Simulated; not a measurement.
This script for the interaction energy of a dimer with the counterpoise correction of B₂H₂O, SMILES B1BO1 with the DFT code, driven from Python holds a mistake.

The script, `b2h2o.py`:
```python
"""Binding of a B2H2O dimer at a trial geometry."""

import dft

FIRST = [
    ("B", (-0.7671, -0.3785, -0.0876)),
    ("B", (0.6356, 0.3448, 0.4709)),
    ("O", (0.2273, -1.0422, 0.5387)),
    ("H", (-1.4582, -0.1303, -1.0218)),
    ("H", (1.3624, 1.2062, 0.0998)),
]
SECOND = [
    ("B", (-3.0692, 2.3293, -2.7648)),
    ("B", (-3.5695, 2.0044, -1.2006)),
    ("O", (-2.4016, 2.725, -1.6606)),
    ("H", (-3.6874, 2.5212, -3.7612)),
    ("H", (-4.6065, 1.9467, -0.6267)),
]

def energy(atoms, ghosts=()):
    molecule = dft.Crystal.molecule()
    for symbol, xyz in atoms:
        molecule = molecule.atom(symbol, xyz)
    calc = (
        molecule.calculation()
        .basis(gaussian="def2-SVP")  # the orbital basis, by name
        .correlation("mp2")  # correlation on top of the mean field
        .stress()  # positive in compression
    )
    deck = calc.input()
    if ghosts:
        deck = deck.set(dft.key.basis.gaussian.ghost_atoms, [{"symbol": s, "position_ang": list(xyz)} for s, xyz in ghosts])
    return dft.Session.from_dict(deck).plan().execute().report["free_energy_ev"]

# monomers in their own basis and in the basis of the dimer
both = energy(FIRST + SECOND)
alone = energy(FIRST) + energy(SECOND)
ghosted = energy(FIRST, SECOND) + energy(SECOND, FIRST)
print(f"dimer {both:.6f} eV")
print(f"interaction, uncorrected   {23.060548 * (both - alone):8.3f} kcal/mol")
print(f"interaction, counterpoise  {23.060548 * (both - ghosted):8.3f} kcal/mol")
print(f"basis-set superposition    {23.060548 * (alone - ghosted):8.3f} kcal/mol")
```

Running `python b2h2o.py` prints:
```text
Traceback (most recent call last):
  File "b2h2o.py", line 36, in <module>
    both = energy(FIRST + SECOND)
  File "b2h2o.py", line 33, in energy
    return dft.Session.from_dict(deck).plan().execute().report["free_energy_ev"]
           ~~~~~~~~~~~~~~~~~~~~~~~~^^^^^^
dft.RefusalError: invalid value for `basis.gaussian`: such a run doesn't read output.stress; remove what it names
```

Find the fault and give the corrected script.

The fault: a molecule has no stress. The change:

The script, `b2h2o.py`:
```python
"""Binding of a B2H2O dimer at a trial geometry."""

import dft

FIRST = [
    ("B", (-0.7671, -0.3785, -0.0876)),
    ("B", (0.6356, 0.3448, 0.4709)),
    ("O", (0.2273, -1.0422, 0.5387)),
    ("H", (-1.4582, -0.1303, -1.0218)),
    ("H", (1.3624, 1.2062, 0.0998)),
]
SECOND = [
    ("B", (-3.0692, 2.3293, -2.7648)),
    ("B", (-3.5695, 2.0044, -1.2006)),
    ("O", (-2.4016, 2.725, -1.6606)),
    ("H", (-3.6874, 2.5212, -3.7612)),
    ("H", (-4.6065, 1.9467, -0.6267)),
]

def energy(atoms, ghosts=()):
    molecule = dft.Crystal.molecule()
    for symbol, xyz in atoms:
        molecule = molecule.atom(symbol, xyz)
    calc = (
        molecule.calculation()
        .basis(gaussian="def2-SVP")  # the orbital basis, by name
        .correlation("mp2")  # correlation on top of the mean field
    )
    deck = calc.input()
    if ghosts:
        deck = deck.set(dft.key.basis.gaussian.ghost_atoms, [{"symbol": s, "position_ang": list(xyz)} for s, xyz in ghosts])
    return dft.Session.from_dict(deck).plan().execute().report["free_energy_ev"]

# monomers in their own basis and in the basis of the dimer
both = energy(FIRST + SECOND)
alone = energy(FIRST) + energy(SECOND)
ghosted = energy(FIRST, SECOND) + energy(SECOND, FIRST)
print(f"dimer {both:.6f} eV")
print(f"interaction, uncorrected   {23.060548 * (both - alone):8.3f} kcal/mol")
print(f"interaction, counterpoise  {23.060548 * (both - ghosted):8.3f} kcal/mol")
print(f"basis-set superposition    {23.060548 * (alone - ghosted):8.3f} kcal/mol")
```

The mended script runs so:

`python b2h2o.py` gives:
```text
dimer -6833.748865 eV
interaction, uncorrected     -0.699 kcal/mol
interaction, counterpoise     0.051 kcal/mol
basis-set superposition       0.751 kcal/mol
```

Caveats:
- Total energies depend on the basis set; only differences at equal settings carry meaning.
- The dimer is a generated trial pose of unrelaxed monomers, not a minimum, so the figure is no binding energy, and the basis set is small.
- Wall time of the script: 11 s on 1 thread of AMD EPYC 7571 (shared host), peak memory 0.23 GiB.
